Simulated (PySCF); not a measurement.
# One shape, several levels: SiH2ClO2 (SMILES O[Si](O)Cl)

Aim: a comparison of 3 runs (UMP2/ma-def2-TZVP, CIS/pc-0, CIS/LANL08) of SiH2ClO2. The job is set up through a Python script.

The calculation is run with PySCF 2.14.0.

## Step 1: The structure to begin with

The species is SiH2ClO2 (6 atoms), meant as a doublet with charge 0. SMILES: `O[Si](O)Cl`. Geometry: relaxed at PBE0-D4/def2-TZVP. This is one conformer, not always the lowest.

Bond lengths: O1–Si2 1.632 Å, Si2–O3 1.632 Å, Si2–Cl4 2.078 Å, O1–H5 0.959 Å, O3–H6 0.959 Å. Angles: O1–Si2–O3 103.6°, O1–Si2–Cl4 111.0°, O3–Si2–Cl4 111.0°, Si2–O1–H5 117.0°, Si2–O3–H6 117.1°.

## Step 2: The energy at UMP2/ma-def2-TZVP (density fitting with cc-pvqz-jkfit) (run 1)

job.py

```python
from pyscf import gto, mp

mol = gto.M(
    atom='''
O   -0.320700   1.391300  -0.390800
Si   0.131800  -0.176800  -0.408200
O    1.197500  -0.281000   0.823600
Cl  -1.498500  -1.425000  -0.089600
H   -1.028800   1.647400  -0.984600
H    1.518800  -1.155900   1.049500
''',
    max_memory=1860,
    verbose=4,
    basis='ma-def2-tzvp',
    spin=1,
)

myscf = mol.UHF()
myscf = myscf.density_fit(auxbasis='cc-pvqz-jkfit')
myscf.max_cycle = 100
myscf = myscf.newton()
myscf.kernel()

pt = mp.MP2(myscf, frozen=12).run()
energy = pt.e_tot
print('E(%s) = %.9f' % ('MP2', energy))
```

On the command line:

```sh
$ OMP_NUM_THREADS=1 python job.py
```

What it wrote:

```text
PySCF version 2.14.0

[INPUT] num. atoms = 6
[INPUT] num. electrons = 49
[INPUT] charge = 0
[INPUT] spin (= nelec alpha-beta = 2S) = 1
[INPUT] symmetry False subgroup None
[INPUT] Mole.unit = angstrom
[INPUT] Symbol           X                Y                Z      unit          X                Y                Z       unit  Magmom
[INPUT]  1 O     -0.320700000000   1.391300000000  -0.390800000000 AA   -0.606035168148   2.629175957107  -0.738504969480 Bohr   0.0
[INPUT]  2 Si     0.131800000000  -0.176800000000  -0.408200000000 AA    0.249065903218  -0.334103578823  -0.771386204047 Bohr   0.0
[INPUT]  3 O      1.197500000000  -0.281000000000   0.823600000000 AA    2.262947034167  -0.531013041003   1.556378436192 Bohr   0.0
[INPUT]  4 Cl    -1.498500000000  -1.425000000000  -0.089600000000 AA   -2.831754597661  -2.692859727505  -0.169319460761 Bohr   0.0
[INPUT]  5 H     -1.028800000000   1.647400000000  -0.984600000000 AA   -1.944150236953   3.113134817608  -1.860624342247 Bohr   0.0
[INPUT]  6 H      1.518800000000  -1.155900000000   1.049500000000 AA    2.870116037989  -2.184334427385   1.983267567731 Bohr   0.0

nuclear repulsion = 216.950398680859
number of shells = 64
number of NR pGTOs = 250
number of NR cGTOs = 164
basis = ma-def2-tzvp
ecp = {}

******** <class 'pyscf.soscf.newton_ah.SecondOrderDFUHF'> ********
method = SecondOrderDFUHF
initial guess = minao
damping factor = 0
level_shift factor = 0
DIIS = <class 'pyscf.scf.diis.CDIIS'>
diis_start_cycle = 1
diis_space = 8
diis_damp = 0
SCF conv_tol = 1e-09
SCF conv_tol_grad = None
SCF max_cycles = 100
direct_scf = False
number electrons alpha = 25  beta = 24
******** <class 'pyscf.df.df_jk.DFUHF'> Newton solver flags ********
SCF tol = 1e-09
conv_tol_grad = None
max. SCF cycles = 100
direct_scf = False
max_cycle_inner = 12
max_stepsize = 0.05
ah_start_tol = 1e+09
ah_level_shift = 0
ah_conv_tol = 1e-12
ah_lindep = 1e-14
ah_start_cycle = 1
ah_max_cycle = 40
ah_grad_trust_region = 2.5
kf_interval = 4
kf_trust_region = 5
canonicalization = True
Set conv_tol_grad to 3.16228e-05
******** <class 'pyscf.df.df.DF'> ********
auxbasis = cc-pvqz-jkfit
[... the frontier-level lines of each cycle are left out ...]

Initial guess E= -899.420096909986  |g|= 0.49481
macro= 0  E= -899.537632766112  delta_E= -0.117536  |g|= 0.00715895  4 KF 13 JK
macro= 1  E= -899.537647027258  delta_E= -1.42611e-05  |g|= 2.07486e-05  3 KF 11 JK
macro= 2  E= -899.537647027252  delta_E= 5.91172e-12  |g|= 7.16086e-06  1 KF 2 JK
Canonicalize SCF orbitals
macro X = 3  E=-899.537647027252  |g|= 7.16086e-06  total 9 KF 30 JK
converged SCF energy = -899.537647027252  <S^2> = 0.75450314  2S+1 = 2.0044981

******** <class 'pyscf.mp.dfump2.DFUMP2'> ********
nocc = (np.int64(13), np.int64(12)), nmo = (152, 152)
frozen orbitals 12
E(DFUMP2) = -900.290682857601  E_corr = -0.753035830349337
E(SCS-DFUMP2) = -900.271791541234  E_corr = -0.734144513982355
E_corr(same-spin) = -0.195575172042519
E_corr(oppo-spin) = -0.557460658306818
E(MP2) = -900.290682858
```

Run time: 47 s. Hardware: 1 thread of Arm Neoverse V2, shared host; peak memory 0.28 GiB.

## Step 3: The excited states at CIS/pc-0 (density fitting with def2-universal-jkfit, C-PCM chloroform) (run 2)

job.py

```python
from pyscf import gto, scf, tdscf, solvent

system = gto.Mole()
system.atom = '''
O     -0.606035     2.629176    -0.738505
Si     0.249066    -0.334104    -0.771386
O      2.262947    -0.531013     1.556378
Cl    -2.831755    -2.692860    -0.169319
H     -1.944150     3.113135    -1.860624
H      2.870116    -2.184334     1.983268
'''
system.basis = 'pc-0'
system.unit = 'bohr'
system.verbose = 4
system.spin = 1
system.max_memory = 1860
system.build()

myscf = scf.UHF(system)
myscf = myscf.density_fit(auxbasis='def2-universal-jkfit')
myscf = myscf.PCM()
myscf.with_solvent.method = 'C-PCM'
myscf.with_solvent.eps = 4.7113
myscf.max_cycle = 100
myscf.kernel()
if not myscf.converged:
    myscf = myscf.newton().run(myscf.mo_coeff, myscf.mo_occ)

etot = myscf.e_tot
print('E(%s) = %.9f' % ('CIS', etot))

td = tdscf.TDA(myscf)
td.nstates = 8
td.kernel()
td.analyze()
roots = td.e * 27.211386
osc = td.oscillator_strength()
print('state   eV      nm      f')
for i, (w, f) in enumerate(zip(roots, osc), 1):
    print('%3d %9.4f %8.1f %9.5f' % (i, w, 1239.842 / w, f))
```

On the command line:

```sh
$ OMP_NUM_THREADS=1 python job.py
```

What it wrote:

```text
PySCF version 2.14.0

[... 37 lines left out ...]
WARN: PCM is an experimental feature. It is still in testing.
[... 15 lines left out ...]
Solvent Energy = -0.0281591879517734
[... 11 lines left out ...]
Solvent Energy = -0.0207119950784135
[... 11 lines left out ...]
Solvent Energy = -0.0205651627725708
[... 11 lines left out ...]
Solvent Energy = -0.0205954368972126
[... 11 lines left out ...]
Solvent Energy = -0.0205991680662799
[... 11 lines left out ...]
Solvent Energy = -0.0205997122582467
[... 7 lines left out ...]
converged SCF energy = -898.558538420701  <S^2> = 0.75409617  2S+1 = 2.004092
[... 59 lines left out ...]
** Transition electric dipole moments (AU) **
[... 7 lines left out ...]
** Transition velocity dipole moments (imaginary part, AU) **
state          X           Y           Z        Dip. S.      Osc.
  1         0.0207     -0.0227      0.0165      0.0012      0.0032
  2        -0.0167     -0.0125      0.0038      0.0004      0.0012
  3        -0.0238      0.0164      0.0523      0.0036      0.0088
[... 4 lines of this table left out ...]
  8        -0.0395      0.0437     -0.0319      0.0045      0.0092

** Transition magnetic dipole moments (imaginary part, AU) **
state          X           Y           Z
  1         0.1083      0.0983     -0.0003
  2         0.1121     -0.1233      0.0896
  3         0.0008     -0.0003      0.0001
[... 4 lines of this table left out ...]
  8        -0.2880     -0.2583      0.0032
state   eV      nm      f
  1    6.9341    178.8   0.00114
  2    6.9879    177.4   0.00065
  3    7.3389    168.9   0.00468
[... 4 lines of this table left out ...]
  8    8.8092    140.7   0.00747
```

Wall time 19 s (1 thread of Arm Neoverse V2, shared host); peak memory 0.25 GiB.

The roots found:

| excited state | energy (eV) | strength |
| --- | --- | --- |
| 1 | 6.934 | 0.0011 |
| 2 | 6.988 | 0.0006 |
| 3 | 7.339 | 0.0047 |
| 4 | 7.498 | 0.0030 |
| 5 | 7.812 | 0.2883 |
| 6 | 8.092 | 0.1598 |
| 7 | 8.566 | 0.0756 |
| 8 | 8.809 | 0.0075 |

## Step 4: The vertical excitations at CIS/LANL08 (density fitting with def2-universal-jkfit, core potential) (run 3)

run.py

```python
from pyscf import gto, scf, tdscf

molecule = gto.M(
    atom=[
    ('O', (-0.320700, 1.391300, -0.390800)),
    ('Si', (0.131800, -0.176800, -0.408200)),
    ('O', (1.197500, -0.281000, 0.823600)),
    ('Cl', (-1.498500, -1.425000, -0.089600)),
    ('H', (-1.028800, 1.647400, -0.984600)),
    ('H', (1.518800, -1.155900, 1.049500)),
],
    ecp={'Si': 'lanl08', 'Cl': 'lanl08'},
    verbose=3,
    spin=1,
    basis={'default': 'lanl08', 'O': '6-311g**', 'H': '6-311g**'},
    max_memory=1860,
)

calc0 = scf.UHF(molecule)
calc0 = calc0.density_fit(auxbasis='def2-universal-jkfit')
calc0.max_cycle = 100
calc0.kernel()
if not calc0.converged:
    calc0 = calc0.newton().run(calc0.mo_coeff, calc0.mo_occ)

e_tot = calc0.e_tot
print(f'total energy: {e_tot:.8f} hartree')

td = tdscf.TDA(calc0)
td.nstates = 4
td.kernel()
td.analyze()
roots = td.e * 27.211386
osc = td.oscillator_strength()
print('state   eV      nm      f')
for i, (w, f) in enumerate(zip(roots, osc), 1):
    print('%3d %9.4f %8.1f %9.5f' % (i, w, 1239.842 / w, f))
```

On the command line:

```sh
$ OMP_NUM_THREADS=1 python run.py
```

What it wrote:

```text
converged SCF energy = -169.441258778559  <S^2> = 0.7542883  2S+1 = 2.0042837
total energy: -169.44125878 hartree
Excitation energies (eV)
[6.65451941 6.86206615 6.86495101 7.25808184]

** Excitation energies and oscillator strengths **
state   eV      nm      f
  1    6.6545    186.3   0.08653
  2    6.8621    180.7   0.00110
  3    6.8650    180.6   0.02115
  4    7.2581    170.8   0.04903
```

Wall time 32 s (1 thread of Arm Neoverse V2, shared host); peak memory 0.16 GiB.

The roots found:

| excited state | energy (eV) | strength |
| --- | --- | --- |
| 1 | 6.655 | 0.0865 |
| 2 | 6.862 | 0.0011 |
| 3 | 6.865 | 0.0211 |
| 4 | 7.258 | 0.0490 |

## Step 5: All runs side by side

| run | level | task | frozen core orbitals | solver | energy (Eh) | dipole moment (D) of the reference | HOMO energy (eV) | LUMO energy (eV) | wall time |
| --- | --- | --- | --- | --- | --- | --- | --- | --- | --- |
| 1 | UMP2/ma-def2-TZVP (density fitting with cc-pvqz-jkfit) | energy | 12 | newton | -900.290683 | 1.50 | -9.67 | 0.59 | 47 s |
| 2 | CIS/pc-0 (density fitting with def2-universal-jkfit, C-PCM chloroform) | excited | – | DIIS+newton | -898.558538 | 3.47 | -9.47 | 1.20 | 19 s |
| 3 | CIS/LANL08 (density fitting with def2-universal-jkfit, core potential) | excited | – | DIIS+newton | -169.441259 | 2.41 | -9.86 | 0.64 | 32 s |

## Step 6: What came out

```
                                                         quantity          value
                         run 3: ground-state or mean-field energy  -169.44126 Eh
                      run 3: dipole moment (Hartree–Fock density)         2.41 D
run 3: HOMO energy (Hartree–Fock orbitals) (highest over α and β)       -9.86 eV
 run 3: LUMO energy (Hartree–Fock orbitals) (lowest over α and β)        0.64 eV
                         run 3: ⟨S²⟩ of the reference determinant          0.754
                                  run 3: lowest excitation energy        6.65 eV
```

Some runs of one species differ in core potentials or relativity; totals across that change don't compare. All runs together took 98 s, the longest 47 s.
